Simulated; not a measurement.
# KAgBr2 (ordered alloy on rocksalt lattice): maximally localised Wannier functions, part 2 of 4

Aim: build maximally localised Wannier functions for KAgBr2 (ordered alloy on rocksalt lattice) from several sets of trial orbitals, and check spreads and centres, and how well the models interpolate the bands. Plan: PBE, anion s p, 4×4×4; PBE, anion s p, 6×6×6; PBE, anion p, 4×4×4; PBE, metal d and anion p, 4×4×4; PBE, metal d, 4×4×4; r2SCAN, anion s p, 4×4×4; r2SCAN, metal d and anion p, 4×4×4; r2SCAN, metal d, 4×4×4; HSE06, anion s p, 4×4×4 (level, trial orbitals, Wannier mesh).

Plane waves, PAW. The steps go on from the part before.

**4. PBE, anion p, 4×4×4**

input.yaml

```yaml
crystal:
  lattice:
    - [2.1856115241, 1.2618634018, 7.0693491411]
    - [-2.1856115241, 1.2618634018, 7.0693491411]
    - [0.0, -2.5237268035, 7.0693491411]
  atoms:
    - { symbol: K, position: [1.0, 0.0, 0.0] }
    - { symbol: Ag, position: [0.5, 0.5, 0.5] }
    - { symbol: Br, position: [0.2377266228, 0.2377266228, 0.2377266228] }
    - { symbol: Br, position: [0.7622733772, 0.7622733772, 0.7622733772] }
kpoints:
  mp_grid: { grid: [6, 6, 6] }
  band_path:
    path:
      - [[0.0, 0.0, 0.0], [0.5, 0.5, 0.5], [0.8120923524649, 0.1879076475351, 0.5]]
      - [[0.5, -0.1879076475351, 0.1879076475351], [0.5, 8.600417307959e-17, -2.001431630253e-17], [0.0, 0.0, 0.0], [0.3439538237675, -0.3439538237675, 2.703119172289e-17]]
      - [[0.6560461762325, 3.065036031635e-17, 0.3439538237675], [0.5, -3.180644942174e-17, 0.5], [0.0, 0.0, 0.0]]
    npoints: 10
hamiltonian:
  xc: pbe
scf:
  occupations: { method: fixed }
  n_extra_bands: 6
output:
  forces: false
  stress: false
  eigenvalues: true
  wannier:
    kmesh: [4, 4, 4]
    projections: [{ species: Br, l: p, shell: 4 }]
    minimise: true
    write_hr: true
    conv_tol: 1.0e-08
    max_iter: 3000
```

Run with:

```sh
> dft run input.yaml --threads 4 --pin off --max-ram 3686MiB --backend cpu --events-out ev --progress --plain --runs-dir out
```

The program printed:

```text
Warning: RAYON_NUM_THREADS=4 ignored (pool sized by the plan → 4); use --threads N
basis.fft_grid_basis auto: the FFT boxes are laid along the combinations [[1, 0, -1], [0, 1, -1], [0, 0, 1]] of the cell's own vectors, 4.371, 4.371 and 7.506 Å long. The dense box has 30×30×54 points. Along the cell's own vectors, as sized, it would have 54×54×54, 3.24 times as many. Of the 12 symmetry operations that the crystal satisfies within crystal.symmetry.tolerance (time reversal apart; of a slab, those that keep its plane) the dense box along the cell's own vectors carries 12, and the one as laid loses 8 of those. basis.fft_grid_basis: typed keeps the cell's own vectors: state it where this run's energies or levels are differenced outside the engine with another run's, or held beside a run that keeps those vectors.
scf.n_extra_bands = 6 over 21 filled bands (N_el = 42.0): the run solves 27 bands
Engine: dft, aarch64-unknown-linux-gnu
Pseudopotentials: kind: paw
Pseudopotential: K, paw, valence charge 9, recommended cutoff 420 eV (normal), K.paw
Pseudopotential: Ag, paw, valence charge 19, recommended cutoff 420 eV (normal), Ag.paw
Pseudopotential: Br, paw, valence charge 7, recommended cutoff 420 eV (normal), Br.paw
Functional definition: PBE
  parameter kappa = 0.804
  parameter beta = 0.06672455060314922
  exchange = pbe_x(kappa = kappa, mu = beta*pi^2/3)
  correlation = pbe_c(beta = beta)
Crystal: 4 atoms, lattice volume = 116.981 Å³
Basis set: ecut = 420 eV, 2291 PW (Γ), FFT grids on a1−a3, a2−a3, a3
Bands: 27, of which v1, the nominal top of the filled ones, is band 21 counted from 1 (20 counted from 0)
Symmetry: 12 space group operations
Space group: R-3m (ITA 166), of the structure as read, at distance tolerance 4.9e-5 Å
k-points: 32 of 216
Non-local potential: K, projectors of the file, l = 0: 3, l = 1: 2, l = 2: 2
Non-local potential: Ag, projectors of the file, l = 0: 3, l = 1: 2, l = 2: 2, l = 3: 1
Non-local potential: Br, projectors of the file, l = 0: 2, l = 1: 2, l = 2: 2
PAW form: soft (Blöchl's): semilocal exchange-correlation on the pseudo side does not see the compensation charge
PAW one-centre angular grid: K, 110 points (default); XC on 64 Gauss nodes
PAW one-centre angular grid: Ag, 590 points (default); XC on 64 Gauss nodes
PAW one-centre angular grid: Br, 110 points (default); XC on 64 Gauss nodes
Initial density: superposition of atomic densities (neutral atoms: chi_scale 0, normalization atom), corrected by the library's trained network
Initial wavefunctions: pseudopotential atomic-orbital guess
Functional: x = pbe(κ = 0.804, μ = 0.2195149727645171), c = pbe(β = 0.06672455060314922)
SCF iter   1: F=—  HF=-14698.748105 eV  |F-HF|=—  |Δ(HF+E_count)|=         —  Δρ=8.00e-4  dr2=7.05e-4  ethr=1.77e-3  ⟨swp⟩=5.6  Hψ=3158  notcnv=0  defer=121
preconditioner: auto → Resta (q_TF=auto, 2.300 Å⁻¹)  ε∞=3.8  [insulator: Δε(μ)=2.241 eV  Ē_g=11.623 eV  n_scr=28 (ndim 8)  ℏωp=19.4 eV  f_vac=0.072  ε∞_Penn≈3.8]
SCF iter   2: F=—  HF=-14698.749723 eV  |F-HF|=—  |Δ(HF+E_count)|=   1.62e-3  Δρ=3.67e-4  dr2=1.54e-4  ethr=1.68e-6  ⟨swp⟩=3.0  Hψ=2272  notcnv=0  defer=128
SCF iter   3: F=—  HF=-14698.749787 eV  |F-HF|=—  |Δ(HF+E_count)|=   6.43e-5  Δρ=1.20e-4  dr2=1.62e-5  ethr=3.66e-7  ⟨swp⟩=2.0  Hψ=1245  notcnv=0  defer=128
SCF iter   4: F=—  HF=-14698.749794 eV  |F-HF|=—  |Δ(HF+E_count)|=   6.86e-6  Δρ=3.50e-5  dr2=2.15e-6  ethr=3.86e-8  ⟨swp⟩=2.1  Hψ=1174  notcnv=0  defer=120
iter 5 did not close the SCF: its close was put off for the readings that it lacked (scf_convergence_deferred on its scf_iter line)
SCF iter   5: F=-14698.749796 eV  HF=-14698.749796 eV  |F-HF|=9.41e-8  |Δ(HF+E_count)|=   1.55e-6  Δρ=6.90e-6  dr2=8.01e-8  ethr=5.12e-9  ⟨swp⟩=2.0  Hψ=1177  notcnv=0  defer=122
SCF iter   6: F=-14698.749796 eV  HF=-14698.749796 eV  |F-HF|=5.36e-9  |Δ(HF+E_count)|=   1.07e-7  Δρ=2.36e-6  dr2=6.35e-9  ethr=1.91e-10  ⟨swp⟩=8.2  Hψ=4233  notcnv=0
SCF 1 converged in 6 iterations: F = -14698.749796 eV  dr2 = 6.35e-9
NSCF: frozen V_eff on 73 k-points
NSCF: frozen V_eff on 16 k-points
the Wannier pass solved 16 of the 64 points of its mesh, and has the states at the others by symmetry: states obtained by the crystal's operations at points that were solved too leave a residual of 5.48e-13 eV (read by the count's bands and the next), within 8.33e-6 eV
SCF converged after 6 iterations
Free energy (F): -14698.749796 eV
Harris-Foulkes:  -14698.749796 eV  (|F-HF|=5.36e-9)
Internal energy: -14698.749796 eV  (E = F + TS)
E sigma→0 (E₀):  -14698.749796 eV
Fermi energy:    4.435264 eV
--- Per-component energies (eV) ---
  E_band       = -536.258691
  E_kinetic    = 1049.871349
  E_local      = -4885.485630  (includes V_loc(G=0)·N_el)
  E_nonlocal   = 236.986025
  E_hartree    = 2068.213241
  E_xc         = -847.808191
  E_vxc        = -605.187312  (∫ρ·V_xc dr)
  E_paw        = -9180.631885  (= ΣΔE_a)
  E_vpaw       = -468.867878  (= ΣTr[D̂ρ^β])
  E_aug_tail   = 0.000302  (compensation charges beyond the density's cutoff)
  E_ewald      = -3139.895007
  E_smearing   = -0.000000  (= −TS)
  E_closure    = 0.000000  (closes the sum)
  Σ components = -14698.749796   (vs F -14698.749796, Δ=0.00e0)
--- Band table (eV; the first three rows and the last of 32) ---
  k-point 0: bands = ["-84.8757", "-48.4227", "-48.3994", "-48.3994", "-24.4414", "-9.3905", "-9.2666", "-7.9225", "-7.9225", "-7.7252", "1.0403", "1.4865", "1.4865", "2.5864", "2.5864", "2.9424", "3.2684", "3.2684", "3.4171", "4.3095", "4.3095", "6.6823", "9.2495", "10.7773", "11.7647", "11.7647", "12.1453"]
  k-point 1: bands = ["-84.8757", "-48.4227", "-48.3995", "-48.3994", "-24.4393", "-9.3675", "-9.2273", "-7.9305", "-7.9204", "-7.7671", "1.2048", "1.4965", "1.5395", "2.2583", "2.4707", "2.7536", "3.1312", "3.2484", "3.3313", "4.1043", "4.2842", "7.4764", "9.7456", "10.5932", "11.1726", "11.7305", "11.9208"]
  k-point 2: bands = ["-84.8757", "-48.4226", "-48.3997", "-48.3995", "-24.4350", "-9.2966", "-9.1741", "-7.9463", "-7.9323", "-7.8286", "1.2866", "1.5259", "1.6269", "1.8876", "2.3970", "2.6900", "2.7627", "3.0081", "3.0819", "3.9562", "4.3113", "8.4483", "9.7776", "10.5077", "11.7251", "12.0880", "12.3303"]
  k-point 31: bands = ["-84.8757", "-48.4227", "-48.3994", "-48.3994", "-24.4414", "-9.5059", "-9.1205", "-7.9226", "-7.9226", "-7.7620", "1.3543", "1.5199", "1.5199", "2.5882", "2.5882", "2.6857", "3.0022", "3.1293", "3.1293", "4.4353", "4.4353", "7.7506", "8.8339", "10.1655", "11.3594", "11.3594", "12.0746"]
Wannier search: line search 1 of at most 3000: gauge-dependent spread (as the search counts it) 0.3297574 Å², largest recent change 2.5e-2 Å² and fall left 2.3e-5 Å² against conv_tol 1.0e-8 Å², 0 stops escaped
```

Run time: 3.7 s. Hardware: 4 threads of Arm Neoverse V1, shared host; peak memory 0.42 GiB.

wannier.win names the bands that the functions span: combinations of 11-21 (counted from 1; 21 are filled). Combinations are drawn from entangled bands, so such a model needn't follow any one band.

The head of wannier.spreads.toml:

```toml
omega_i_ang2 = 17.284187859460573
omega_d_ang2 = 0.014376556415647794
omega_od_ang2 = 0.31463079064628724
omega_total_ang2 = 17.61319520652251
least_projectability = 0.8243283865045526
b_vectors_match_mmn = true
n_iter = 41
converged = true
rejected_fitted_steps = 1
```

The functions (centres in Å, on-site energies from the top of the filled bands):

```tsv
n	x	y	z	spread (Å²)	on-site (eV)	nearest atoms	distance (Å)
1	-0.009	-0.005	5.016	2.861	-1.801	Br3	0.03
2	0.036	-0.048	4.949	2.973	-1.708	Br3	0.11
3	-0.024	0.055	4.949	2.973	-1.708	Br3	0.11
4	0.009	0.005	16.192	2.861	-1.801	Br4	0.03
5	-0.036	0.048	16.259	2.973	-1.708	Br4	0.11
6	0.024	-0.055	16.259	2.973	-1.708	Br4	0.11
```

The largest hoppings ⟨m, 0|H|n, R⟩, one of each Hermitian pair (signs follow the phases of the functions):

```tsv
m	n	R	distance (Å)	t (eV)
5	5	1 -1 0	4.37	0.334
3	3	1 0 -1	4.37	0.333
2	2	1 -1 0	4.37	0.333
6	6	1 0 -1	4.37	0.333
4	1	1 1 0	3.88	0.311
4	1	1 0 1	3.88	0.311
5	6	0 1 -1	4.25	-0.294
3	2	0 1 -1	4.25	-0.294
4	3	1 1 0	3.87	0.291
6	1	1 1 0	3.87	0.291
5	1	1 0 1	3.87	0.291
4	2	1 0 1	3.87	0.291
6	2	0 1 1	3.78	0.266
5	3	0 1 1	3.78	0.266
```

Interpolated bands at the corners of the path, eV from the top of the filled bands:

```tsv
point	e1	e2	e3	e4	e5	e6
Γ	-3.33	-1.17	-1.17	-1.02	-0.43	-0.43
T	-2.92	-1.75	-1.31	-1.31	-0.24	-0.24
H_2	-3.05	-2.74	-2.59	-1.92	-1.00	-0.91
H_0	-3.08	-2.83	-2.55	-1.87	-1.00	-0.88
L	-3.30	-2.70	-1.89	-1.89	-0.77	-0.32
Γ	-3.33	-1.17	-1.17	-1.02	-0.43	-0.43
S_0	-3.07	-2.84	-2.53	-1.89	-1.07	-0.89
S_2	-3.07	-2.84	-2.52	-1.89	-1.07	-0.89
F	-3.51	-2.66	-1.83	-1.57	-0.67	-0.41
Γ	-3.33	-1.17	-1.17	-1.02	-0.43	-0.43
```

Along the path each interpolated band stays within 0.18, 0.23, 0.33, 0.11, 0.50, 0.50 eV of the nearest computed level, from the lowest band up.

**5. PBE, metal d and anion p, 4×4×4**

Changes to input.yaml since step 4:

```diff
@@ -29,3 +29,3 @@
     kmesh: [4, 4, 4]
-    projections: [{ species: Br, l: p, shell: 4 }]
+    projections: [{ species: Ag, l: d, shell: 4 }, { species: Br, l: p, shell: 4 }]
     minimise: true
@@ -34 +34,5 @@
     max_iter: 3000
+  write_density: true
+  write_potential: true
+  elf: true
+  volumetric_format: npy
```

Run with:

```sh
> dft run input.yaml --threads 4 --pin off --max-ram 3686MiB --backend cpu --events-out ev --progress --plain --runs-dir out
```

The program printed:

```text
Warning: RAYON_NUM_THREADS=4 ignored (pool sized by the plan → 4); use --threads N
basis.fft_grid_basis auto: the FFT boxes are laid along the combinations [[1, -1, 0], [0, 1, 0], [0, -1, 1]] of the cell's own vectors, 4.371, 7.506 and 4.371 Å long. The dense box has 30×54×30 points. Along the cell's own vectors, as sized, it would have 54×54×54, 3.24 times as many. Of the 12 symmetry operations that the crystal satisfies within crystal.symmetry.tolerance (time reversal apart; of a slab, those that keep its plane) the dense box along the cell's own vectors carries 12, and the one as laid loses 8 of those. basis.fft_grid_basis: typed keeps the cell's own vectors: state it where this run's energies or levels are differenced outside the engine with another run's, or held beside a run that keeps those vectors. Those combinations have planes normal to reciprocal vector 3, as the cell's own vectors have. Each planar average written beside output.write_density, output.write_potential has a row for each plane of the box: 30. The volumetric files lie along those combinations, not along the cell's own vectors: a cube or XSF file states them, and fields.json those of NumPy files.
scf.n_extra_bands = 6 over 21 filled bands (N_el = 42.0): the run solves 27 bands
Engine: dft, aarch64-unknown-linux-gnu
Pseudopotentials: kind: paw
Pseudopotential: K, paw, valence charge 9, recommended cutoff 420 eV (normal), K.paw
Pseudopotential: Ag, paw, valence charge 19, recommended cutoff 420 eV (normal), Ag.paw
Pseudopotential: Br, paw, valence charge 7, recommended cutoff 420 eV (normal), Br.paw
Functional definition: PBE
  parameter kappa = 0.804
  parameter beta = 0.06672455060314922
  exchange = pbe_x(kappa = kappa, mu = beta*pi^2/3)
  correlation = pbe_c(beta = beta)
Crystal: 4 atoms, lattice volume = 116.981 Å³
Basis set: ecut = 420 eV, 2291 PW (Γ), FFT grids on a1−a2, a2, −a2+a3
Bands: 27, of which v1, the nominal top of the filled ones, is band 21 counted from 1 (20 counted from 0)
Symmetry: 12 space group operations
Space group: R-3m (ITA 166), of the structure as read, at distance tolerance 4.9e-5 Å
k-points: 32 of 216
Non-local potential: K, projectors of the file, l = 0: 3, l = 1: 2, l = 2: 2
Non-local potential: Ag, projectors of the file, l = 0: 3, l = 1: 2, l = 2: 2, l = 3: 1
Non-local potential: Br, projectors of the file, l = 0: 2, l = 1: 2, l = 2: 2
PAW form: soft (Blöchl's): semilocal exchange-correlation on the pseudo side does not see the compensation charge
PAW one-centre angular grid: K, 110 points (default); XC on 64 Gauss nodes
PAW one-centre angular grid: Ag, 590 points (default); XC on 64 Gauss nodes
PAW one-centre angular grid: Br, 110 points (default); XC on 64 Gauss nodes
Initial density: superposition of atomic densities (neutral atoms: chi_scale 0, normalization atom), corrected by the library's trained network
Initial wavefunctions: pseudopotential atomic-orbital guess
Functional: x = pbe(κ = 0.804, μ = 0.2195149727645171), c = pbe(β = 0.06672455060314922)
SCF iter   1: F=—  HF=-14698.748099 eV  |F-HF|=—  |Δ(HF+E_count)|=         —  Δρ=8.00e-4  dr2=7.03e-4  ethr=1.77e-3  ⟨swp⟩=5.6  Hψ=3168  notcnv=0  defer=122
preconditioner: auto → Resta (q_TF=auto, 2.300 Å⁻¹)  ε∞=3.8  [insulator: Δε(μ)=2.241 eV  Ē_g=11.623 eV  n_scr=28 (ndim 8)  ℏωp=19.4 eV  f_vac=0.072  ε∞_Penn≈3.8]
SCF iter   2: F=—  HF=-14698.749722 eV  |F-HF|=—  |Δ(HF+E_count)|=   1.62e-3  Δρ=3.66e-4  dr2=1.54e-4  ethr=1.67e-6  ⟨swp⟩=3.2  Hψ=2266  notcnv=0  defer=128
SCF iter   3: F=—  HF=-14698.749783 eV  |F-HF|=—  |Δ(HF+E_count)|=   6.10e-5  Δρ=1.20e-4  dr2=1.63e-5  ethr=3.67e-7  ⟨swp⟩=2.0  Hψ=1246  notcnv=0  defer=128
SCF iter   4: F=—  HF=-14698.749794 eV  |F-HF|=—  |Δ(HF+E_count)|=   1.10e-5  Δρ=3.51e-5  dr2=2.16e-6  ethr=3.88e-8  ⟨swp⟩=2.2  Hψ=1189  notcnv=0  defer=121
iter 5 did not close the SCF: its close was put off for the readings that it lacked (scf_convergence_deferred on its scf_iter line)
SCF iter   5: F=-14698.749796 eV  HF=-14698.749796 eV  |F-HF|=9.36e-8  |Δ(HF+E_count)|=   1.55e-6  Δρ=6.92e-6  dr2=8.05e-8  ethr=5.14e-9  ⟨swp⟩=2.0  Hψ=1180  notcnv=0  defer=124
SCF iter   6: F=-14698.749796 eV  HF=-14698.749796 eV  |F-HF|=5.27e-9  |Δ(HF+E_count)|=   1.06e-7  Δρ=2.42e-6  dr2=6.63e-9  ethr=1.92e-10  ⟨swp⟩=8.4  Hψ=4241  notcnv=0
SCF 1 converged in 6 iterations: F = -14698.749796 eV  dr2 = 6.63e-9
NSCF: frozen V_eff on 73 k-points
NSCF: frozen V_eff on 16 k-points
the Wannier pass solved 16 of the 64 points of its mesh, and has the states at the others by symmetry: states obtained by the crystal's operations at points that were solved too leave a residual of 3.86e-13 eV (read by the count's bands and the next), within 8.33e-6 eV
SCF converged after 6 iterations
Free energy (F): -14698.749796 eV
Harris-Foulkes:  -14698.749796 eV  (|F-HF|=5.27e-9)
Internal energy: -14698.749796 eV  (E = F + TS)
E sigma→0 (E₀):  -14698.749796 eV
Fermi energy:    4.435263 eV
--- Per-component energies (eV) ---
  E_band       = -536.258761
  E_kinetic    = 1049.871376
  E_local      = -4885.485792  (includes V_loc(G=0)·N_el)
  E_nonlocal   = 236.986065
  E_hartree    = 2068.213363
  E_xc         = -847.808196
  E_vxc        = -605.187318  (∫ρ·V_xc dr)
  E_paw        = -9180.631906  (= ΣΔE_a)
  E_vpaw       = -468.867894  (= ΣTr[D̂ρ^β])
  E_aug_tail   = 0.000302  (compensation charges beyond the density's cutoff)
  E_ewald      = -3139.895007
  E_smearing   = -0.000000  (= −TS)
  E_closure    = 0.000000  (closes the sum)
  Σ components = -14698.749796   (vs F -14698.749796, Δ=0.00e0)
--- Band table (eV; the first three rows and the last of 32) ---
  k-point 0: bands = ["-84.8758", "-48.4227", "-48.3994", "-48.3994", "-24.4414", "-9.3905", "-9.2666", "-7.9225", "-7.9225", "-7.7252", "1.0403", "1.4865", "1.4865", "2.5864", "2.5864", "2.9424", "3.2684", "3.2684", "3.4171", "4.3095", "4.3095", "6.6823", "9.2495", "10.7773", "11.7647", "11.7647", "12.1453"]
  k-point 1: bands = ["-84.8757", "-48.4227", "-48.3995", "-48.3994", "-24.4393", "-9.3675", "-9.2273", "-7.9305", "-7.9204", "-7.7671", "1.2048", "1.4965", "1.5395", "2.2583", "2.4707", "2.7536", "3.1312", "3.2484", "3.3313", "4.1043", "4.2842", "7.4764", "9.7456", "10.5932", "11.1726", "11.7305", "11.9208"]
  k-point 2: bands = ["-84.8757", "-48.4227", "-48.3997", "-48.3995", "-24.4350", "-9.2966", "-9.1741", "-7.9463", "-7.9323", "-7.8286", "1.2866", "1.5259", "1.6269", "1.8876", "2.3970", "2.6900", "2.7627", "3.0081", "3.0819", "3.9562", "4.3113", "8.4483", "9.7776", "10.5077", "11.7251", "12.0880", "12.3303"]
  k-point 31: bands = ["-84.8758", "-48.4227", "-48.3994", "-48.3994", "-24.4414", "-9.5059", "-9.1205", "-7.9226", "-7.9226", "-7.7620", "1.3543", "1.5199", "1.5199", "2.5882", "2.5882", "2.6857", "3.0022", "3.1293", "3.1293", "4.4353", "4.4353", "7.7506", "8.8339", "10.1655", "11.3594", "11.3594", "12.0746"]
Wannier search: line search 1 of at most 3000: gauge-dependent spread (as the search counts it) 0.2797328 Å², largest recent change 2.0e-2 Å² and fall left 1.5e-5 Å² against conv_tol 1.0e-8 Å², 0 stops escaped
```

It took 4 s on 4 threads of Arm Neoverse V1, shared host; peak memory 0.43 GiB.

wannier.win, as written (k points left out):

```
! dft wannier90 interface
! projections by site (counted from 0) and shell: 1 4D, 2 4P, 3 4P
! states of the run's bands (counted from 1): 11-21
! their least projectability: 0.9208
num_bands = 11
num_wann  = 11
num_iter  = 2000
conv_tol = 1e-8
conv_window = 5
guiding_centres = true
ws_search_size = 3 2 2
write_hr = true

begin unit_cell_cart
Ang
  2.1856115240857825  1.2618634017915416  7.069349141097025
  -2.1856115240857825  1.2618634017915416  7.069349141097025
  0.0  -2.523726803533084  7.06934914110595
end unit_cell_cart

begin atoms_frac
K  1.0  0.0  0.0
Ag  0.5  0.5  0.5
Br  0.2377266228  0.2377266228  0.2377266228
Br  0.7622733772  0.7622733772  0.7622733772
end atoms_frac

mp_grid = 4 4 4
```

wannier.win names the bands that the functions span: 11-21 (counted from 1; 21 are filled).

The head of wannier.spreads.toml:

```toml
omega_i_ang2 = 14.34730076417845
omega_d_ang2 = 0.004088067467358258
omega_od_ang2 = 0.2747797792507129
omega_total_ang2 = 14.62616861089652
least_projectability = 0.9207978255408189
b_vectors_match_mmn = true
n_iter = 75
converged = true
rejected_fitted_steps = 1
```

The functions (centres in Å, on-site energies from the top of the filled bands):

```tsv
n	x	y	z	spread (Å²)	on-site (eV)	nearest atoms	distance (Å)
1	0.000	0.000	10.604	0.734	-1.799	Ag2	0.00
2	0.000	0.000	10.604	0.750	-1.680	Ag2	0.00
3	0.000	0.000	10.604	0.748	-1.691	Ag2	0.00
4	0.000	0.000	10.604	0.734	-1.796	Ag2	0.00
5	0.000	0.000	10.604	0.734	-1.799	Ag2	0.00
6	0.007	-0.004	5.065	1.825	-1.847	Br3	0.02
7	-0.026	-0.036	5.021	1.819	-1.937	Br3	0.05
8	0.018	0.041	5.021	1.819	-1.937	Br3	0.05
9	-0.007	0.004	16.143	1.825	-1.847	Br4	0.02
10	0.026	0.036	16.187	1.819	-1.937	Br4	0.05
11	-0.018	-0.041	16.187	1.819	-1.937	Br4	0.05
```

The largest hoppings ⟨m, 0|H|n, R⟩, one of each Hermitian pair (signs follow the phases of the functions):

```tsv
m	n	R	distance (Å)	t (eV)
10	3	1 0 0	2.89	-0.515
3	7	1 0 0	2.89	0.515
3	8	0 0 1	2.89	0.514
11	3	0 0 1	2.89	-0.514
2	6	0 1 0	2.94	-0.381
9	2	0 1 0	2.94	0.381
2	7	0 1 0	2.93	0.378
10	2	0 1 0	2.93	-0.377
11	2	0 1 0	2.93	0.377
2	8	0 1 0	2.93	-0.377
2	8	0 0 1	2.89	-0.292
11	2	0 0 1	2.89	0.292
10	2	1 0 0	2.89	-0.291
2	7	1 0 0	2.89	0.291
```

Interpolated bands at the corners of the path, eV from the top of the filled bands (the lowest 3 left out):

```tsv
point	e4	e5	e6	e7	e8	e9	e10	e11
Γ	-1.85	-1.85	-1.49	-1.17	-1.17	-1.02	-0.13	-0.13
T	-1.85	-1.85	-1.75	-1.43	-1.31	-1.31	0.00	0.00
H_2	-2.52	-2.44	-1.99	-1.79	-1.46	-1.40	-0.40	-0.30
H_0	-2.52	-2.44	-1.99	-1.79	-1.46	-1.40	-0.40	-0.30
L	-2.61	-1.89	-1.89	-1.81	-1.72	-1.57	-0.37	-0.09
Γ	-1.85	-1.85	-1.49	-1.17	-1.17	-1.02	-0.13	-0.13
S_0	-2.49	-2.47	-1.99	-1.79	-1.43	-1.42	-0.41	-0.31
S_2	-2.49	-2.48	-2.00	-1.79	-1.43	-1.42	-0.41	-0.31
F	-2.58	-1.84	-1.83	-1.72	-1.59	-1.57	-0.32	-0.14
Γ	-1.85	-1.85	-1.49	-1.17	-1.17	-1.02	-0.13	-0.13
```

Along the path each interpolated band stays within 0.02, 0.01, 0.01, 0.02, 0.01, 0.02, 0.01, 0.01, 0.01, 0.02, 0.03 eV of the nearest computed level, from the lowest band up.

(Part 2 of 4 ends here.)
